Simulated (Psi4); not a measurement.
**CH3Cl3Si (methyltrichlorosilane) at B3LYP/6-31G(d) (Cartesian functions)**

What is the energy change on altering one bond length of CH3Cl3Si (methyltrichlorosilane) at B3LYP/6-31G* (Cartesian functions)? 

Program for the calculation: Psi4 1.11.

2 further runs of the same task are left out: 2 that didn't finish.

## (1) Starting point

CH3Cl3Si: 8 atoms, total charge 0, spin state singlet. SMILES: `C[Si](Cl)(Cl)Cl`. The coordinates come from a PBE0-D4/def2-TZVP relaxation.

Bond lengths: C1–Si2 1.841 Å, Si2–Cl3 2.039 Å, Si2–Cl4 2.039 Å, Si2–Cl5 2.039 Å, C1–H6 1.092 Å, C1–H7 1.092 Å, C1–H8 1.092 Å. Some angles: C1–Si2–Cl3 110.7°, C1–Si2–Cl4 110.7°, C1–Si2–Cl5 110.6°, Cl3–Si2–Cl4 108.3°, Cl3–Si2–Cl5 108.3°, Cl4–Si2–Cl5 108.3°, Si2–C1–H6 110.0°, Si2–C1–H7 110.0°, Si2–C1–H8 110.0°, H6–C1–H7 109.0°.

## (2) Energy and gradient at B3LYP/6-31G(d) (Cartesian functions)

Contents of job.py:

```python
import psi4

psi4.set_memory('1600 MB')
psi4.set_num_threads(1)
psi4.set_output_file('psi4.out', False)

molecule = psi4.geometry("""
0 1
C     -0.728900    -0.279600     0.686100
Si     0.568900     0.197900    -0.528700
Cl     2.360400    -0.640000    -0.033600
Cl     0.065900    -0.429500    -2.402200
Cl     0.801200     2.223000    -0.573800
H     -0.844500    -1.365200     0.700800
H     -0.448300     0.061100     1.684800
H     -1.682600     0.175200     0.410800
units angstrom
symmetry c1
""")

psi4.set_options({
    'basis': '6-31G*',
    'reference': 'rks',
    'puream': False,
    'e_convergence': 1e-09,
    'd_convergence': 1e-08,
    'scf_type': 'pk',
    'dft_radial_points': 99,
    'dft_spherical_points': 590,
})

energy_value, wavefunction = psi4.gradient("b3lyp", return_wfn=True)
psi4.oeprop(wavefunction, "MAYER_INDICES", "LOWDIN_CHARGES", "MULLIKEN_CHARGES")
print('gradient / Eh bohr^-1')
print(energy_value.np.round(6))
print(f'energy = {wavefunction.energy():.10f} Eh')
for k, v in sorted(psi4.core.scalar_variables().items()):
    print(f'{k:45s} {v:18.10f}')
```

Command:

```sh
python job.py
```

psi4.out:

```text
[...]
  Running in c1 symmetry.
[...]
  Nuclear repulsion =  440.297333645516005
[...]
  Multiplicity = 1
[...]
  Nalpha       = 37
  Nbeta        = 37
[...]
    Number of basis functions: 97
[...]
   @RKS iter   1: -1709.94616686419840    1.21456e-01   6.73646e-03 DIIS/ADIIS
[...]
   @RKS iter  10: -1710.16231480631495   -9.09495e-13   3.22724e-09 DIIS
[...]
    Orbital Energies [Eh]
    ---------------------
    Doubly Occupied:
       1A   -101.554661     2A   -101.554655     3A   -101.554640
       4A    -66.245829     5A    -10.204681     6A     -9.474662
       7A     -9.474650     8A     -9.474634     9A     -7.235965
      10A     -7.235955    11A     -7.235935    12A     -7.229653
      13A     -7.229647    14A     -7.229632    15A     -7.229595
      16A     -7.229581    17A     -7.229566    18A     -5.385873
      19A     -3.746020    20A     -3.746020    21A     -3.742293
      22A     -0.877259    23A     -0.837580    24A     -0.837563
      25A     -0.734522    26A     -0.535793    27A     -0.455611
      28A     -0.455609    29A     -0.417628    30A     -0.417622
      31A     -0.413154    32A     -0.361247    33A     -0.361242
      34A     -0.337374    35A     -0.337365    36A     -0.334808
[...]
  @RKS Final Energy: -1710.16231480631495
   => Energetics <=
    Nuclear Repulsion Energy =            440.2973336455160052
    One-Electron Energy =               -3237.9695381988690315
    Two-Electron Energy =                1178.0245761909147859
    DFT Exchange-Correlation Energy =     -90.5146864438767835
    Empirical Dispersion Energy =           0.0000000000000000
    VV10 Nonlocal Energy =                  0.0000000000000000
    Total Energy =                      -1710.1623148063149529
[...]
 Multipole Moments:
 ------------------------------------------------------------------------------------
     Multipole            Electronic (a.u.)      Nuclear  (a.u.)        Total (a.u.)
 ------------------------------------------------------------------------------------
 L = 1.  Multiply by 2.5417464519 to convert [e a0] to [Debye]
 Dipole X            :          5.1528455           -5.8010641           -0.6482186
 Dipole Y            :          1.8957712           -2.1345418           -0.2387706
 Dipole Z            :         -4.8232241            5.4298757            0.6066516
 Magnitude           :                                                    0.9193612
[...]
  -Total Gradient:
     Atom            X                  Y                   Z
    ------   -----------------  -----------------  -----------------
       1        0.002462578189     0.000885169295    -0.002306154922
       2        0.001443941242     0.000498745788    -0.001366228339
       3       -0.009600570241     0.004810190154    -0.003113925254
       4        0.003187647560     0.003640434985     0.010084793658
       5       -0.000910553562    -0.011117230884    -0.000106419163
       6        0.000918220832     0.001917954723    -0.000724704452
       7        0.000329089350    -0.000231250043    -0.002177408547
       8        0.002173042474    -0.000405689169    -0.000290158467
[...]
  Mulliken Charges: (a.u.)
   Center  Symbol    Alpha    Beta     Spin     Total
       1     C     3.32406  3.32406  0.00000 -0.64813
       2    SI     6.70668  6.70668  0.00000  0.58664
       3    CL     8.59145  8.59145  0.00000 -0.18290
       4    CL     8.59145  8.59145  0.00000 -0.18289
       5    CL     8.59148  8.59148  0.00000 -0.18297
       6     H     0.39829  0.39829  0.00000  0.20342
       7     H     0.39829  0.39829  0.00000  0.20342
       8     H     0.39829  0.39829  0.00000  0.20342
   Total alpha = 37.00000, Total beta = 37.00000, Total charge = -0.00000
[...]
```

Standard output:

```text
gradient / Eh bohr^-1
[[ 0.002463  0.000885 -0.002306]
 [ 0.001444  0.000499 -0.001366]
 [-0.009601  0.00481  -0.003114]
 [ 0.003188  0.00364   0.010085]
 [-0.000911 -0.011117 -0.000106]
 [ 0.000918  0.001918 -0.000725]
 [ 0.000329 -0.000231 -0.002177]
 [ 0.002173 -0.000406 -0.00029 ]]
energy = -1710.1623148063 Eh
CURRENT ENERGY                                  -1710.1623148063
CURRENT REFERENCE ENERGY                        -1710.1623148063
DD SOLVATION ENERGY                                 0.0000000000
DFT FUNCTIONAL TOTAL ENERGY                     -1710.1623148063
DFT TOTAL ENERGY                                -1710.1623148063
DFT VV10 ENERGY                                     0.0000000000
DFT XC ENERGY                                     -90.5146864439
GRID ELECTRONS ALPHA                               37.0000004643
GRID ELECTRONS BETA                                37.0000004643
GRID ELECTRONS TOTAL                               74.0000009287
NUCLEAR REPULSION ENERGY                          440.2973336455
ONE-ELECTRON ENERGY                             -3237.9695381989
PCM POLARIZATION ENERGY                             0.0000000000
PE ENERGY                                           0.0000000000
SCF ITERATION ENERGY                            -1710.1623148063
SCF ITERATIONS                                     10.0000000000
SCF TOTAL ENERGY                                -1710.1623148063
TWO-ELECTRON ENERGY                              1178.0245761909
XC GRID RADIAL POINTS                              99.0000000000
XC GRID SPHERICAL POINTS                          590.0000000000
XC GRID TOTAL POINTS                           436320.0000000000
```

It took 24 s on 1 thread of Intel Xeon Platinum 8488C (Sapphire Rapids), shared host; peak memory 0.87 GiB.

## (3) The distorted shape at the same level

Contents of job.dat:

```
memory 1600 mb

molecule m {
  C     -0.326503     0.222316     2.184889
  Si     0.971297     0.699816     0.970089
  Cl     2.762797    -0.138084     1.465189
  Cl     0.065900    -0.429500    -2.402200
  Cl     1.203597     2.724916     0.924989
  H     -0.442103    -0.863284     2.199589
  H     -0.045903     0.563016     3.183589
  H     -1.280203     0.677116     1.909589
  symmetry c1
  no_reorient
  no_com
}

set basis 6-31G*
set reference rks
set puream false
set e_convergence 1e-09
set d_convergence 1e-08
set scf_type pk
set dft_radial_points 99
set dft_spherical_points 590

e_tot, wfn = gradient('b3lyp', return_wfn=True)
oeprop(wfn, 'QUADRUPOLE', 'LOWDIN_CHARGES', 'MULLIKEN_CHARGES', title='B3LYP')
```

Command:

```sh
psi4 job.dat job.out -n 1
```

job.out, cut to the lines that bear on the results:

```text
[...]
  Running in c1 symmetry.
[...]
  Nuclear repulsion =  377.672279406199550
[...]
  Multiplicity = 1
[...]
  Nalpha       = 37
  Nbeta        = 37
[...]
    Number of basis functions: 97
[...]
   @RKS iter   1: -1709.71202941312777   -8.58368e-02   7.22528e-03 DIIS/ADIIS
[...]
   @RKS iter  15: -1710.02669626265197   -1.09139e-11   2.83865e-09 DIIS
[...]
  @RKS Final Energy: -1710.02669626265197
   => Energetics <=
    Nuclear Repulsion Energy =            377.6722794061995501
    One-Electron Energy =               -3111.9287457664563590
    Two-Electron Energy =                1114.6039304256448759
    DFT Exchange-Correlation Energy =     -90.3741603280399204
    Empirical Dispersion Energy =           0.0000000000000000
    VV10 Nonlocal Energy =                  0.0000000000000000
    Total Energy =                      -1710.0266962626519671
[...]
  -Total Gradient:
     Atom            X                  Y                   Z
    ------   -----------------  -----------------  -----------------
       1        0.014052708647     0.008373855010     0.003949132926
       2       -0.006365187633    -0.001158348189     0.012386523329
       3       -0.001677628481     0.004606160699     0.005743988816
       4       -0.006882324042    -0.008971265821    -0.027685860708
       5        0.001950683634    -0.002024089860     0.006998623055
       6        0.001172034920     0.001550263623    -0.000252256747
       7       -0.004190714932    -0.002495689218    -0.001151495458
       8        0.001939147672     0.000119400289     0.000016597173
[...]
 Multipole Moments:
 ------------------------------------------------------------------------------------
     Multipole            Electronic (a.u.)      Nuclear  (a.u.)        Total (a.u.)
[...]
  Mulliken Charges: (a.u.)
   Center  Symbol    Alpha    Beta     Spin     Total
       1     C     3.33334  3.33334  0.00000 -0.66669
       2    SI     6.67235  6.67235  0.00000  0.65531
       3    CL     8.56254  8.56254  0.00000 -0.12507
       4    CL     8.71234  8.71234  0.00000 -0.42468
       5    CL     8.56257  8.56257  0.00000 -0.12514
       6     H     0.38549  0.38549  0.00000  0.22902
       7     H     0.38588  0.38588  0.00000  0.22824
       8     H     0.38550  0.38550  0.00000  0.22901
   Total alpha = 37.00000, Total beta = 37.00000, Total charge =  0.00000
[...]
```

It took 26 s on 1 thread of Intel Xeon Platinum 8488C (Sapphire Rapids), shared host; peak memory 0.82 GiB.

## (4) Outcome

Level: B3LYP/6-31G* (Cartesian functions).

| quantity | value |
| --- | --- |
| first shape: total energy | -1710.16231 Eh |
| first shape: dipole moment | 2.34 D |
| first shape: HOMO energy | -8.86 eV |
| first shape: LUMO energy | 0.04 eV |
| first shape: HOMO–LUMO gap | 8.90 eV |
| first shape: largest force on an atom | 0.575 eV/Å |
| distorted shape: total energy | -1710.02670 Eh |
| distorted shape: dipole moment | 7.64 D |
| distorted shape: HOMO energy | -6.83 eV |
| distorted shape: LUMO energy | -5.00 eV |
| distorted shape: HOMO–LUMO gap | 1.83 eV |
| distorted shape: largest force on an atom | 1.538 eV/Å |
| energy change with the Si2–Cl4 bond stretched from 2.039 to 3.670 Å | 3.690 eV |

One bond (distorted shape) is far stretched, which a spin-restricted single reference describes badly; a broken-symmetry solution may lie lower. With the Si2–Cl4 bond stretched from 2.039 to 3.670 Å the energy rises by 3.69 eV (356 kJ/mol). The first shape isn't relaxed at this level, so the change isn't measured from a minimum. A restricted reference can't describe the breaking bond well at this length. The largest force (first shape) is 0.58 eV/Å: the shape isn't a stationary point for this species at this level. Mulliken charges (first shape) run from -0.65 on C1 to +0.59 on Si2. Mulliken charges (distorted shape) run from -0.67 on C1 to +0.66 on Si2.
